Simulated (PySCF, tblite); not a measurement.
# C4H10ClPSi2: geometry, infrared bands and NMR shifts

Wanted: the infrared bands and NMR shifts of C4H10ClPSi2 (`CCC#C[Si@@H](Cl)P[SiH3]`), by calculation.

Computed with tblite 0.8.0 and PySCF 2.14.0, with density-fitted response routines of our own, on a single molecule in the gas phase. Atoms count from 0, in the outputs and in this text.

### Step 1. The starting structure

18 atoms, charge 0, multiplicity 1; geometry from: force field or distance geometry start.

Bonds of the start (Å): C0–C1 1.51, C1–C2 1.49, C2–C3 1.19, C3–Si4 1.87, Si4–Cl5 2.04, Si4–P6 2.20, P6–Si7 2.20, C0–H8 1.10, C0–H9 1.08, C0–H10 1.09, C1–H11 1.10, C1–H12 1.09, Si4–H13 1.49, P6–H14 1.41, Si7–H15 1.48, Si7–H16 1.49, Si7–H17 1.47.

### Step 2. Optimising the geometry with GFN2-xTB

The job: settings as JSON, then the geometry in Å.

```
{"job": {"kind": "relax", "xc": "GFN2-xTB", "basis": "xTB"}, "charge": 0, "multiplicity": 1}
C     -2.804600     0.081300    -1.383200
C     -2.692600     0.872100    -0.096300
C     -1.329600     0.737400     0.485000
C     -0.237200     0.639000     0.938600
Si     1.477200     0.438600     1.658800
Cl     1.389100     0.626100     3.686400
P      2.257700    -1.562100     1.174100
Si     2.643600    -1.073900    -0.931000
H     -3.817300     0.184800    -1.792300
H     -2.105000     0.442900    -2.128300
H     -2.622200    -0.983600    -1.222200
H     -3.432700     0.499500     0.634700
H     -2.917900     1.924300    -0.265700
H      2.410600     1.489500     1.162100
H      3.566800    -1.369900     1.664500
H      3.394900    -2.195000    -1.532200
H      1.356900    -0.894400    -1.653100
H      3.453400     0.149900    -1.018400
```

On the command line:

```sh
$ OMP_NUM_THREADS=1 python probes_run.py task.json out
```

The driver reads the jobs from task.json and runs them one after another.

Log:

```text
step      E/eV     max force
  0    -657.81987    3.267
  1    -657.71360    6.099
  2    -657.91035    0.600
  3    -657.91993    0.223
  4    -657.92726    0.334
  5    -657.93544    0.283
  6    -657.94378    0.296
  7    -657.95112    0.234
  8    -657.95511    0.176
  9    -657.95719    0.133
 10    -657.95893    0.152
 11    -657.96076    0.162
 12    -657.96235    0.109
 13    -657.96372    0.106
 14    -657.96504    0.102
 15    -657.96638    0.118
 16    -657.96770    0.116
 17    -657.96896    0.088
 18    -657.97012    0.073
 19    -657.97118    0.083
 20    -657.97211    0.073
 21    -657.97286    0.061
 22    -657.97348    0.065
 23    -657.97409    0.065
 24    -657.97476    0.073
 25    -657.97547    0.060
 26    -657.97613    0.072
 27    -657.97661    0.056
 28    -657.97695    0.053
 29    -657.97728    0.046
 30    -657.97768    0.056
 31    -657.97817    0.059
 32    -657.97865    0.053
 33    -657.97900    0.042
 34    -657.97924    0.034
 35    -657.97947    0.039
 36    -657.97974    0.047
 37    -657.98002    0.051
 38    -657.98027    0.034
 39    -657.98043    0.036
 40    -657.98055    0.027
 41    -657.98063    0.023
 42    -657.98069    0.018
 43    -657.98073    0.015
 44    -657.98076    0.017
 45    -657.98081    0.021
 46    -657.98087    0.022
 47    -657.98092    0.017
 48    -657.98096    0.016
 49    -657.98099    0.015
 50    -657.98103    0.019
 51    -657.98105    0.016
 52    -657.98108    0.009
```

The steps of the relaxation: (not every step is listed) (the energy doesn't fall at every step)

```
step  energy from step 0 (eV)  largest force (eV/Å)
   0                   0.0000                3.2671
   1                   0.1063                6.0986
   2                  -0.0905                0.6002
   3                  -0.1001                0.2233
   4                  -0.1074                0.3336
   5                  -0.1156                0.2827
   6                  -0.1239                0.2956
   7                  -0.1312                0.2338
   8                  -0.1352                0.1761
  11                  -0.1409                0.1617
  14                  -0.1452                0.1022
  17                  -0.1491                0.0879
  20                  -0.1522                0.0731
  23                  -0.1542                0.0650
  26                  -0.1563                0.0722
  29                  -0.1574                0.0465
  32                  -0.1588                0.0530
  35                  -0.1596                0.0388
  38                  -0.1604                0.0345
  41                  -0.1608                0.0227
  44                  -0.1609                0.0169
  47                  -0.1610                0.0174
  48                  -0.1611                0.0157
  49                  -0.1611                0.0149
  50                  -0.1612                0.0192
  51                  -0.1612                0.0162
  52                  -0.1612                0.0095
```

Close pairs (by a distance rule), those that changed most:

```
   bond  before (Å)  after (Å)  change (Å)
 Si4–P6       2.202      2.245      +0.043
  C1–C2       1.488      1.447      -0.041
 P6–Si7       2.195      2.228      +0.033
 P6–H14       1.411      1.382      -0.029
 C3–Si4       1.870      1.842      -0.028
Si7–H16       1.486      1.461      -0.026
Si4–H13       1.491      1.467      -0.024
  C2–C3       1.187      1.206      +0.019
```

The next job starts from the end point, and lists it.

### Step 3. Harmonic vibrations with GFN2-xTB

The job: settings as JSON, then the geometry in Å.

```
{"job": {"kind": "ir", "xc": "GFN2-xTB", "basis": "xTB"}, "charge": 0, "multiplicity": 1}
C     -2.759947     0.071585    -1.366561
C     -2.671895     0.871974    -0.066062
C     -1.351226     0.784420     0.518879
C     -0.241098     0.709197     0.984150
Si     1.434193     0.509356     1.724304
Cl     1.302748     0.544759     3.742351
P      2.185355    -1.514305     1.108255
Si     2.677878    -1.126030    -1.029669
H     -3.759007     0.155367    -1.788104
H     -2.042565     0.445425    -2.093638
H     -2.546856    -0.978498    -1.180780
H     -3.398471     0.489388     0.656591
H     -2.904334     1.923810    -0.256836
H      2.278055     1.637217     1.315822
H      3.466962    -1.319143     1.588428
H      3.420609    -2.294284    -1.501505
H      1.411461    -0.982200    -1.743432
H      3.489378     0.078278    -1.230515
```

Log:

```text
mode    cm-1     km/mol
  1      -9.6      0.29
  2      16.4      0.32
  3      43.9      0.47
  4      73.9      1.82
  5      82.0      0.10
  6      90.1      0.58
  7     121.2      1.56
  8     140.2      2.81
  9     180.3      3.13
 10     234.5     12.18
 11     265.5     16.38
 12     328.7      1.82
 13     409.5     10.79
 14     454.6     23.08
 15     462.8      9.26
 16     494.7      7.88
 17     507.9     74.78
 18     530.2    171.33
 19     580.7     11.27
 20     598.7    277.49
 21     633.5    199.14
 22     670.7    133.25
 23     740.2    110.00
 24     754.7    455.82
 25     773.8    209.33
 26     788.0    140.01
 27     806.9      8.98
 28     967.2      0.52
 29    1067.9      0.19
 30    1077.7      6.76
 31    1121.3      3.45
 32    1222.5      0.21
 33    1310.6      2.22
 34    1408.2      1.31
 35    1443.3      1.65
 36    1494.0      4.67
 37    1500.4      3.97
 38    2184.9    131.90
 39    2228.2    262.61
 40    2261.9    175.83
 41    2278.1    180.51
 42    2311.4    192.64
 43    2320.9    237.02
 44    2946.4     18.41
 45    2960.6     25.79
 46    3038.1     49.40
 47    3040.8     33.79
 48    3045.6     18.29
```

The strongest bands and the atoms that carry them (share of the mass-weighted mode):

```
cm⁻¹  km/mol                                   atoms
 599   277.5            H13 61 %, H14 17 %, Si4 11 %
 634   199.1                                H13 83 %
 755   455.8                      H16 43 %, H15 39 %
 774   209.3  H16 35 %, H15 24 %, H17 17 %, H14 17 %
2228   262.6                                H17 94 %
2278   180.5                                H16 84 %
2311   192.6                        C2 51 %, C3 45 %
2321   237.0                                H14 89 %
```

### Step 4. Nuclear shieldings: PBE0/pcSseg-1

Same as in step 3 but for these lines:

```diff
@@ -1,2 +1,2 @@
-{"job": {"kind": "ir", "xc": "GFN2-xTB", "basis": "xTB"}, "charge": 0, "multiplicity": 1}
+{"job": {"kind": "nmr", "xc": "PBE0", "basis": "pcSseg-1"}, "charge": 0, "multiplicity": 1}
 C     -2.759947     0.071585    -1.366561
```

With the program's defaults for keys left out, this is: GIAO PBE0/pcSseg-1 NMR shielding, non-relativistic, gas phase.

Log:

```text
coarse grid: 17040 points
cycle   1  E = -1538.0975350696  dE =  6.667e-01  |g| = 4.555e-01  |ddm| = 4.161e+00
cycle   2  E = -1538.0947401493  dE =  2.795e-03  |g| = 4.690e-01  |ddm| = 1.164e+00
cycle   3  E = -1538.1525682822  dE = -5.783e-02  |g| = 5.087e-02  |ddm| = 6.343e-01
cycle   4  E = -1538.1526272828  dE = -5.900e-05  |g| = 4.846e-02  |ddm| = 8.148e-02
cycle   5  E = -1538.1531935971  dE = -5.663e-04  |g| = 9.544e-03  |ddm| = 4.058e-02
cycle   6  E = -1538.1532176261  dE = -2.403e-05  |g| = 2.514e-03  |ddm| = 1.407e-02
cycle   7  E = -1538.1532193988  dE = -1.773e-06  |g| = 4.581e-04  |ddm| = 3.495e-03
final grid: 146080 points
cycle   8  E = -1538.1993335734  dE = -3.234e-05  |g| = 6.743e-03  |ddm| = 4.192e-02
cycle   9  E = -1538.1993306259  dE =  2.948e-06  |g| = 7.266e-03  |ddm| = 1.505e-02
cycle  10  E = -1538.1993437485  dE = -1.312e-05  |g| = 1.756e-03  |ddm| = 7.810e-03
cycle  11  E = -1538.1993444675  dE = -7.190e-07  |g| = 4.870e-04  |ddm| = 1.646e-03
cycle  12  E = -1538.1993445242  dE = -5.669e-08  |g| = 5.344e-05  |ddm| = 4.289e-04
cycle  13  E = -1538.1993445249  dE = -6.671e-10  |g| = 1.822e-05  |ddm| = 9.722e-05
converged SCF energy = -1538.1993445249

GIAO shielding tensors (ppm)
atom      isotropic    diamagn.    paramagn.     s11        s22        s33       span
  0 C      170.857     248.688     -77.831    158.705    167.221    186.647     27.942
  1 C      170.309     252.558     -82.250    159.336    168.998    182.592     23.256
  2 C       63.219     273.136    -209.916    -37.354    -25.903    252.915    290.269
  3 C      102.286     262.231    -159.946     18.775     22.993    265.089    246.314
  4 Si     367.764     879.927    -512.164    308.005    376.387    418.899    110.893
  5 Cl     931.223    1147.564    -216.341    882.760    923.195    987.715    104.954
  6 P      610.927     969.361    -358.434    536.782    602.040    693.960    157.178
  7 Si     435.559     880.812    -445.253    410.215    432.694    463.767     53.552
  8 H       30.600      27.752       2.848     25.922     27.549     38.329     12.407
  9 H       30.465      31.664      -1.199     26.746     29.135     35.514      8.767
 10 H       30.401      31.648      -1.247     26.657     29.230     35.317      8.660
 11 H       29.241      28.903       0.339     23.926     28.459     35.339     11.413
 12 H       29.289      29.015       0.274     23.903     28.344     35.620     11.717
 13 H       25.864      29.266      -3.402     22.464     24.354     30.774      8.310
 14 H       30.954      29.688       1.267     24.815     28.311     39.737     14.922
 15 H       27.599      29.105      -1.506     23.767     24.999     34.031     10.264
 16 H       27.768      31.227      -3.459     23.591     26.922     32.792      9.201
 17 H       27.516      29.789      -2.272     23.765     25.547     33.237      9.472
```

Wall time 78 s (1 thread of Arm Neoverse N1, shared host); peak memory 1.1 GiB.

The references, computed at this level on geometries of the same kind, shield at (ppm): 1H TMS 31.72, 13C TMS 186.9, 29Si TMS 349.2, 31P H3PO4 318.4, 35Cl HCl 950. Their shielding less the atom's gives the shift. The references are single molecules in the gas phase, so shifts against H2O, NH3, PH3, H3PO4 or CFCl3 are not on the usual liquid scales and can be off by tens of ppm. Atoms listed in one row are averaged.

```
        atoms                               environment  σ (ppm)  δ (ppm)  δ scaled to CDCl3
           C2                             alkyne carbon     63.2    123.7              118.8
           C3                             alkyne carbon    102.3     84.6               80.7
           C1                       propargylic sp3 CH2    170.3     16.6               14.3
           C0                             methyl carbon    170.9     16.1               13.8
          H13  hydrogen on a silicon bonded to C, Cl, P    25.86     5.85                  –
H15, H16, H17         hydrogen on a silicon bonded to P    27.63     4.09                  –
          H11         hydrogen on a propargylic sp3 CH2    29.24     2.48               2.44
          H12         hydrogen on a propargylic sp3 CH2    29.29     2.43               2.39
  H8, H9, H10               hydrogen on a methyl carbon    30.49     1.23               1.26
          H14   hydrogen on a phosphorus bonded to 2 Si    30.95     0.76                  –
          Si4             silicon bonded to C, Cl, P, H    367.8    -18.6                  –
          Si7                  silicon bonded to P, 3 H    435.6    -86.4                  –
          Cl5                     chlorine bonded to Si      931       19                  –
           P6              phosphorus bonded to 2 Si, H    610.9   -292.6                  –
```

The scaled column applies a straight-line fit of computed shieldings to shifts measured in CDCl3, with any fitted terms for Cl, Br or S neighbours (root-mean-square error 0.16 ppm for H, 1.9 ppm for C).

Charges from the same density, by scheme (e):

```
atoms  Mulliken    IAO  Hirshfeld  ESP fit
   C0     -0.28  -0.41      -0.11    -0.19
   C1     -0.22  -0.27      -0.04     0.21
   C2      0.02   0.03      -0.01    -0.09
   C3     -0.43  -0.40      -0.19    -0.24
  Si4      0.67   0.78       0.31     0.34
  Cl5     -0.30  -0.30      -0.12    -0.15
   P6     -0.36  -0.21      -0.07    -0.35
  Si7      0.32   0.42       0.26     0.38
```

Mayer bond orders: C0–C1 1.06, C1–C2 1.09, C2–C3 2.56, C3–Si4 0.96, Si4–Cl5 0.98, Si4–P6 0.97, P6–Si7 0.94.

### Step 5. Summary of results

```
                                                              quantity                                   value
                             strongest single infrared mode (GFN2-xTB)                    755 cm⁻¹, 456 km/mol
                                          zero-point energy (GFN2-xTB)                           74.4 kcal/mol
                                13C shifts against TMS (PBE0/pcSseg-1)             123.7, 84.6, 16.6, 16.1 ppm
1H shifts against TMS (PBE0/pcSseg-1, means over atoms taken as alike)  5.85, 4.09, 2.48, 2.43, 1.23, 0.76 ppm
                               29Si shifts against TMS (PBE0/pcSseg-1)                        -18.6, -86.4 ppm
                               35Cl shifts against HCl (PBE0/pcSseg-1)                                  19 ppm
                              31P shifts against H3PO4 (PBE0/pcSseg-1)                              -292.6 ppm
```

Over 52 steps the energy fell by 0.161 eV; of the close pairs, Si4–P6 changed most, 2.202 to 2.245 Å. The lowest mode is slightly imaginary (10i cm⁻¹), a soft motion within the noise of the Hessian, so the minimum is not strictly shown. The strongest single mode, at 755 cm⁻¹, moves mainly H16 and H15. Unscaled tight-binding wavenumbers are off by several per cent, some by more. Its intensities can rank the bands wrongly. At PBE0/pcSseg-1: Shielding is most anisotropic at C2 (span 290 ppm, paramagnetic term -210 ppm).
